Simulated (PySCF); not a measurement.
# C5MnN5 (-3): ligand-field states, part 2 of 2

PySCF 2.14.0. Atoms count from 0. Earlier steps stand in the parts before.

## (5) Ligand-field states: state-averaged CASSCF (apical angle at 105°) in water

The job: settings as JSON, then the geometry in Å.

```
{"job": {"kind": "lf", "basis": {"metal": "x2c-TZVPall", "ligand": "x2c-SVPall"}, "nevpt": true, "solvent": "water", "reuse": true}, "charge": -3, "metal": "Mn", "open_shell": "d5"}
Mn     0.000000     0.000000     0.000000
C      0.000000     0.000000     2.010000
N      0.000000     0.000000     3.175000
C      1.941511     0.000000    -0.520226
N      3.066814     0.000000    -0.821750
C     -1.941511     0.000000    -0.520226
N     -3.066814     0.000000    -0.821750
C      0.000000     1.941511    -0.520226
N      0.000000     3.066814    -0.821750
C     -0.000000    -1.941511    -0.520226
N     -0.000000    -3.066814    -0.821750
```

Level: state-averaged CASSCF of the metal d shell, SC-NEVPT2 on the averaged canonical orbitals, state-interaction spin-orbit coupling.

The log of the run:

```text
basis functions 188, electrons 93, active (5e, 5o)
start from the orbitals of the previous structure
stage 1: DIIS on the effective Fock matrix, level shift 0.30
cycle   1  E = -1607.3112258679  dE = -1.607e+03  max|g| = 3.022e+00
cycle   2  E = -1616.7375376846  dE = -9.426e+00  max|g| = 1.033e+00
cycle   3  E = -1616.9372958901  dE = -1.998e-01  max|g| = 1.410e+00
cycle   4  E = -1618.3846804591  dE = -1.447e+00  max|g| = 6.383e-01
cycle   5  E = -1618.8446127848  dE = -4.599e-01  max|g| = 1.744e-01
cycle   6  E = -1618.8894210297  dE = -4.481e-02  max|g| = 9.650e-02
cycle   7  E = -1618.9045240793  dE = -1.510e-02  max|g| = 3.504e-02
cycle   8  E = -1618.9078026798  dE = -3.279e-03  max|g| = 2.800e-02
cycle   9  E = -1618.9093849229  dE = -1.582e-03  max|g| = 1.561e-02
cycle  10  E = -1618.9097610390  dE = -3.761e-04  max|g| = 9.898e-03
cycle  11  E = -1618.9098922686  dE = -1.312e-04  max|g| = 6.194e-03
cycle  12  E = -1618.9099612018  dE = -6.893e-05  max|g| = 3.722e-03
cycle  13  E = -1618.9099896591  dE = -2.846e-05  max|g| = 2.186e-03
cycle  14  E = -1618.9099994281  dE = -9.769e-06  max|g| = 1.180e-03
cycle  15  E = -1618.9100029158  dE = -3.488e-06  max|g| = 8.236e-04
cycle  16  E = -1618.9100043407  dE = -1.425e-06  max|g| = 4.978e-04
cycle  17  E = -1618.9100050409  dE = -7.002e-07  max|g| = 2.696e-04
cycle  18  E = -1618.9100052173  dE = -1.764e-07  max|g| = 1.948e-04
cycle  19  E = -1618.9100053088  dE = -9.147e-08  max|g| = 1.324e-04
cycle  20  E = -1618.9100053400  dE = -3.127e-08  max|g| = 5.875e-05
cycle  21  E = -1618.9100053491  dE = -9.074e-09  max|g| = 3.031e-05
cycle  22  E = -1618.9100053516  dE = -2.478e-09  max|g| = 2.331e-05
cycle  23  E = -1618.9100053529  dE = -1.320e-09  max|g| = 2.174e-05
cycle  24  E = -1618.9100053535  dE = -6.360e-10  max|g| = 8.386e-06
converged average energy = -1618.9100053535

 mult deg   label        CASSCF/cm-1   NEVPT2/cm-1
   4   1   4A2                 0.0           0.0
   6   1   6A1             -7572.4        3065.3
   4   2   4E               4851.2        5298.5
   2   2   2E              10489.4        8808.7
   2   1   2B2             12304.7       11029.7
   4   1   4B1             11100.0       11922.7
   2   1   2A2             12697.4       12044.9
   2   1   2B2             14438.1       13526.8
   2   1   2B1             14890.2       14398.0
   2   1   2A1             18639.0       17927.0
   2   2   2E              18535.0       18501.8
   2   2   2E              20634.2       19394.3
   2   2   2E              22698.6       22388.6
   4   2   4E              17588.0       24279.2
   4   1   4B2             18929.8       25960.7
   4   1   4A1             18587.9       26383.0
   4   1   4A1             18807.7       26573.9
   2   1   2A2             26866.7       26596.2
   4   1   4B1             22407.9       28665.5
   4   2   4E              22891.4       28706.2
   2   1   2B1             27313.1       29315.9
   4   1   4B2             24448.9       29515.5
   2   1   2A1             28304.0       30713.8
   4   1   4A1             24972.7       30795.2
   2   1   2A1             29730.1       33774.8
   4   2   4E              27764.9       34489.7
   2   1   2B2             30284.8       34771.7
   2   1   2A1             33083.2       35364.3
   2   1   2B1             31429.3       35511.0
   2   2   2E              31045.6       35848.6
   2   2   2E              33609.1       38366.6
   4   1   4A2             33548.4       38951.5
   2   1   2B1             34371.9       39187.9
   2   1   2A2             36511.0       39814.2
   2   1   2A1             37472.4       40657.6
   2   1   2B2             37519.9       40998.0
   4   2   4E              37488.1       41228.8
   2   2   2E              38761.2       42449.6
   4   1   4B2             38323.0       42998.8
   2   1   2B1             38906.1       43768.3
   2   2   2E              40461.7       43859.4
   2   1   2B2             41168.9       44131.4
   2   2   2E              41870.4       46097.0
   2   1   2A1             44949.2       46452.4
   2   1   2B2             47994.2       48120.0
   2   1   2B1             44874.6       48187.2
   2   1   2A2             43307.6       48414.0
   2   2   2E              43904.9       48538.5
   2   2   2E              47680.5       50909.0
   2   1   2A2             47790.4       51476.9
   2   1   2A1             49368.1       52205.9
   2   1   2A1             55495.6       55700.8
   2   1   2B1             51114.3       55748.5
   2   2   2E              51352.0       56242.1
   4   1   4A2             46634.7       57563.0
   4   1   4B1             48776.3       57620.8
   2   1   2B2             53782.5       58995.3
   2   2   2E              57103.7       60100.7
   4   2   4E              52368.8       62283.7
   2   1   2A2             57085.9       67969.3

spin-orbit levels / cm-1
      0.00  x2  4A2 0.99
      6.05  x2  4A2 0.99
   3076.38  x2  6A1 0.99
   3114.00  x2  6A1 0.98
   3132.80  x2  6A1 0.98
   5221.04  x2  4E 1.00
   5309.49  x2  4E 0.99
   5386.68  x2  4E 0.99
   5471.22  x2  4E 0.98
   8702.50  x2  2E 0.99
   8965.00  x2  2E 1.00
  11115.27  x2  2B2 0.99
  11958.30  x2  4B1 0.99
  11960.92  x2  4B1 0.99
  12080.86  x2  2A2 0.99
  13577.44  x2  2B2 0.99
  14438.86  x2  2B1 1.00
  17937.49  x2  2A1 0.94 2E 0.04
  18483.28  x2  2E 0.99
  18642.70  x2  2E 0.95 2A1 0.04
  19309.59  x2  2E 0.98
  19604.85  x2  2E 0.99
  22386.43  x2  2E 1.00
  22470.52  x2  2E 1.00
  24230.32  x2  4E 1.00
  24299.66  x2  4E 1.00
  24357.53  x2  4E 1.00
  24409.00  x2  4E 1.00
  26005.07  x2  4B2 1.00
  26010.00  x2  4B2 1.00
```

Run time: 16 s. Hardware: 1 thread of Arm Neoverse V2, shared host; peak memory 0.53 GiB.

Warnings kept with the result: strongly covalent, metal-shell active space is small for this complex.

From this job:

| quantity | value |
| --- | --- |
| spin-orbit constant ζ | 284 cm⁻¹ |

Powder susceptibility:

```csv
T (K),χT (cm³ K/mol),μ(eff)
2,1.520,3.49
20,1.926,3.92
100,1.942,3.94
300,1.964,3.96
```

## (6) Ligand-field states: state-averaged CASSCF (apical angle at 110°) in water

The job: settings as JSON, then the geometry in Å.

```
{"job": {"kind": "lf", "basis": {"metal": "x2c-TZVPall", "ligand": "x2c-SVPall"}, "nevpt": true, "solvent": "water", "reuse": true}, "charge": -3, "metal": "Mn", "open_shell": "d5"}
Mn     0.000000     0.000000     0.000000
C      0.000000     0.000000     2.010000
N      0.000000     0.000000     3.175000
C      1.888782     0.000000    -0.687460
N      2.983524     0.000000    -1.085914
C     -1.888782     0.000000    -0.687460
N     -2.983524     0.000000    -1.085914
C      0.000000     1.888782    -0.687460
N      0.000000     2.983524    -1.085914
C     -0.000000    -1.888782    -0.687460
N     -0.000000    -2.983524    -1.085914
```

Method: state-averaged CASSCF of the metal d shell, SC-NEVPT2 on the averaged canonical orbitals, state-interaction spin-orbit coupling.

The log of the run:

```text
basis functions 188, electrons 93, active (5e, 5o)
start from the orbitals of the previous structure
stage 1: DIIS on the effective Fock matrix, level shift 0.30
cycle   1  E = -1613.4422357417  dE = -1.613e+03  max|g| = 2.520e+00
cycle   2  E = -1618.3854123777  dE = -4.943e+00  max|g| = 6.651e-01
cycle   3  E = -1618.8157550207  dE = -4.303e-01  max|g| = 2.212e-01
cycle   4  E = -1618.8550475130  dE = -3.929e-02  max|g| = 2.095e-01
cycle   5  E = -1618.8898818861  dE = -3.483e-02  max|g| = 1.042e-01
cycle   6  E = -1618.9001677316  dE = -1.029e-02  max|g| = 2.984e-02
cycle   7  E = -1618.9013152413  dE = -1.148e-03  max|g| = 3.539e-02
cycle   8  E = -1618.9020508769  dE = -7.356e-04  max|g| = 1.786e-02
cycle   9  E = -1618.9026805847  dE = -6.297e-04  max|g| = 1.154e-02
cycle  10  E = -1618.9028931824  dE = -2.126e-04  max|g| = 4.877e-03
cycle  11  E = -1618.9029563750  dE = -6.319e-05  max|g| = 3.011e-03
cycle  12  E = -1618.9029707275  dE = -1.435e-05  max|g| = 2.857e-03
cycle  13  E = -1618.9029775375  dE = -6.810e-06  max|g| = 3.020e-03
cycle  14  E = -1618.9029836658  dE = -6.128e-06  max|g| = 2.560e-03
cycle  15  E = -1618.9029872414  dE = -3.576e-06  max|g| = 1.775e-03
cycle  16  E = -1618.9029895663  dE = -2.325e-06  max|g| = 1.051e-03
cycle  17  E = -1618.9029906455  dE = -1.079e-06  max|g| = 5.487e-04
cycle  18  E = -1618.9029909091  dE = -2.635e-07  max|g| = 5.159e-04
cycle  19  E = -1618.9029910150  dE = -1.060e-07  max|g| = 4.008e-04
cycle  20  E = -1618.9029910824  dE = -6.740e-08  max|g| = 2.451e-04
cycle  21  E = -1618.9029911155  dE = -3.311e-08  max|g| = 1.740e-04
cycle  22  E = -1618.9029911283  dE = -1.279e-08  max|g| = 1.081e-04
cycle  23  E = -1618.9029911335  dE = -5.141e-09  max|g| = 7.813e-05
cycle  24  E = -1618.9029911362  dE = -2.694e-09  max|g| = 4.812e-05
cycle  25  E = -1618.9029911373  dE = -1.126e-09  max|g| = 3.274e-05
cycle  26  E = -1618.9029911379  dE = -5.639e-10  max|g| = 2.337e-05
cycle  27  E = -1618.9029911381  dE = -2.692e-10  max|g| = 1.880e-05
cycle  28  E = -1618.9029911383  dE = -1.603e-10  max|g| = 1.437e-05
cycle  29  E = -1618.9029911383  dE = -4.798e-11  max|g| = 1.245e-05
cycle  30  E = -1618.9029911384  dE = -2.706e-11  max|g| = 1.138e-05
cycle  31  E = -1618.9029911384  dE = -4.252e-11  max|g| = 1.294e-05
cycle  32  E = -1618.9029911384  dE = -3.001e-11  max|g| = 1.045e-05
cycle  33  E = -1618.9029911385  dE = -3.979e-11  max|g| = 7.761e-06
converged average energy = -1618.9029911385

 mult deg   label        CASSCF/cm-1   NEVPT2/cm-1
   4   1   4A2                 0.0           0.0
   6   1   6A1             -8473.2        2190.2
   4   2   4E               5473.4        6117.7
   4   1   4B1              9993.7       10543.7
   2   2   2E              11916.7       10720.0
   2   1   2A2             12606.5       11946.1
   2   1   2B2             14121.9       13570.8
   2   1   2B2             14765.0       13734.1
   2   1   2B1             14745.1       14260.7
   2   1   2A1             18252.0       17521.5
   2   2   2E              18685.8       18247.8
   2   2   2E              19551.0       18645.1
   2   2   2E              22983.0       22929.2
   4   2   4E              17512.3       24832.8
   2   1   2A2             25634.0       25118.6
   4   1   4A1             17671.5       25400.1
   4   1   4B2             18252.2       25564.1
   4   1   4A1             17852.3       25696.5
   2   1   2B1             25957.4       27468.6
   4   1   4B1             21261.1       27573.8
   4   2   4E              22217.7       27784.5
   4   1   4B2             23531.1       28755.6
   4   1   4A1             24128.4       29908.7
   2   1   2A1             27811.8       31271.2
   4   2   4E              25721.0       32213.8
   2   1   2A1             29240.4       33356.0
   2   1   2B2             29201.4       33527.0
   2   1   2A1             32320.8       33948.2
   2   1   2B1             30896.7       35742.2
   2   2   2E              31167.5       36365.3
   4   1   4A2             32246.3       37801.1
   2   2   2E              33122.4       38185.8
   2   1   2A2             36013.9       39630.4
   2   1   2B1             34898.4       39957.0
   4   2   4E              36259.7       39960.9
   2   1   2A1             36860.3       40190.0
   2   1   2B2             36711.8       40245.6
   4   1   4B2             36915.2       41250.7
   2   2   2E              37661.0       41675.5
   2   1   2B1             37890.5       42827.7
   2   2   2E              39393.3       43492.4
   2   2   2E              40821.4       43554.3
   2   1   2B2             40367.8       43623.7
   2   1   2B1             42134.1       44699.0
   2   1   2A1             44221.0       45545.3
   2   2   2E              42145.1       46617.9
   2   1   2A2             41717.6       46736.2
   2   1   2B2             46753.7       47013.8
   2   1   2A2             46595.7       50338.8
   2   2   2E              46943.9       50437.2
   2   1   2A1             48057.1       51845.5
   2   1   2A1             54597.7       53949.3
   2   1   2B1             49821.4       54868.8
   2   2   2E              49972.1       55087.8
   4   1   4A2             44890.5       55737.2
   4   1   4B1             47748.3       56858.7
   2   1   2B2             51528.5       57166.4
   2   2   2E              54764.0       59003.9
   4   2   4E              49579.2       59321.8
   2   2   2E              59999.4       65936.4

spin-orbit levels / cm-1
      0.00  x2  4A2 0.98
     11.51  x2  4A2 0.98
   2226.97  x2  6A1 1.00
   2268.30  x2  6A1 0.98
   2288.71  x2  6A1 0.98
   6051.04  x2  4E 1.00
   6134.47  x2  4E 1.00
   6209.20  x2  4E 0.99
   6290.80  x2  4E 0.99
  10594.36  x2  4B1 0.99
  10603.27  x2  4B1 0.98
  10638.74  x2  2E 0.97
  10866.48  x2  2E 0.98
  11997.17  x2  2A2 0.99
  13619.12  x2  2B2 0.99
  13820.55  x2  2B2 0.99
  14312.21  x2  2B1 0.99
  17539.43  x2  2A1 0.92 2E 0.07
  18281.97  x2  2E 0.87 2A1 0.08 2E 0.05
  18347.05  x2  2E 0.89 2E 0.10
  18717.62  x2  2E 0.94 2E 0.06
  18764.44  x2  2E 0.89 2E 0.10
  22921.63  x2  2E 0.99
  23011.76  x2  2E 0.99
  24826.41  x2  4E 1.00
  24867.22  x2  4E 0.84 2A2 0.16
  24876.77  x2  4E 1.00
  24929.90  x2  4E 0.98
  25225.51  x2  2A2 0.74 4E 0.16 4A1 0.06
  25468.37  x2  4A1 0.99
```

Wall time 19 s (1 thread of Arm Neoverse V2, shared host); peak memory 0.58 GiB.

Warnings kept with the result: strongly covalent, metal-shell active space is small for this complex.

Key values:

```
             quantity     value
spin-orbit constant ζ  283 cm⁻¹
```

Powder susceptibility:

| T (K) | χT (cm³ K/mol) | μ(eff) |
| --- | --- | --- |
| 2 | 1.366 | 3.31 |
| 20 | 1.908 | 3.91 |
| 100 | 1.950 | 3.95 |
| 300 | 1.972 | 3.97 |

## (7) The runs side by side

From the NEVPT2 states (cm⁻¹; the spread is that of the fitted one-electron ligand-field levels):

```csv
step,setting,ground state,next state,orbital spread,Racah B,ζ,"μ(eff), 300 K"
2,as given,4A2,6A1 at 3781,27495,928,285,3.97
3,apical angle at 90,4A2,4E at 4013,28955,953,288,3.97
4,apical angle at 95,4A2,4E at 4193,28534,942,287,3.97
5,apical angle at 105,4A2,6A1 at 3065,26334,913,284,3.96
6,apical angle at 110,4A2,6A1 at 2190,25324,902,283,3.97
```

## (8) Results

This closing draws on all 2 parts.

| quantity | value |
| --- | --- |
| spin-orbit constant ζ (step 2, state-averaged CASSCF in water) | 285 cm⁻¹ |
| ground multiplicity, μ(eff) at 300 K (step 2, 5 donors at 2.01 Å) | 4, 3.97 μB |
| ground multiplicity, μ(eff) at 300 K (step 3, 5 donors at 2.01 Å) | 4, 3.97 μB |
| ground multiplicity, μ(eff) at 300 K (step 4, 5 donors at 2.01 Å) | 4, 3.97 μB |
| ground multiplicity, μ(eff) at 300 K (step 5, 5 donors at 2.01 Å) | 4, 3.96 μB |
| ground multiplicity, μ(eff) at 300 K (step 6, 5 donors at 2.01 Å) | 4, 3.97 μB |

What this shows: In step 2 the ground spin is not settled: NEVPT2 puts multiplicity 4 lowest, 3781 cm⁻¹ below multiplicity 6, and CASSCF favours 6. In step 2, χT goes from 1.81 at 2 K to 1.97 cm³ K/mol at 300 K, as higher levels fill or mix in. In step 3 the ground spin is not settled: NEVPT2 puts multiplicity 4 lowest, 4408 cm⁻¹ below multiplicity 2, and CASSCF favours 6. In step 4 the ground spin is not settled: NEVPT2 puts multiplicity 4 lowest, 4255 cm⁻¹ below multiplicity 6, and CASSCF favours 6. In step 5 the ground spin is not settled: NEVPT2 puts multiplicity 4 lowest, 3065 cm⁻¹ below multiplicity 6, and CASSCF favours 6. In step 6 the ground spin is not settled: NEVPT2 puts multiplicity 4 lowest, 2190 cm⁻¹ below multiplicity 6, and CASSCF favours 6. The spread of the ligand-field levels runs from 25324 cm⁻¹ (apical angle at 110) to 28955 cm⁻¹ (apical angle at 90); μ(eff) at 300 K: 3.96 to 3.97 μB. The bonding is strongly covalent, and an active space of the metal's shell alone is small for it, so these values are rough.
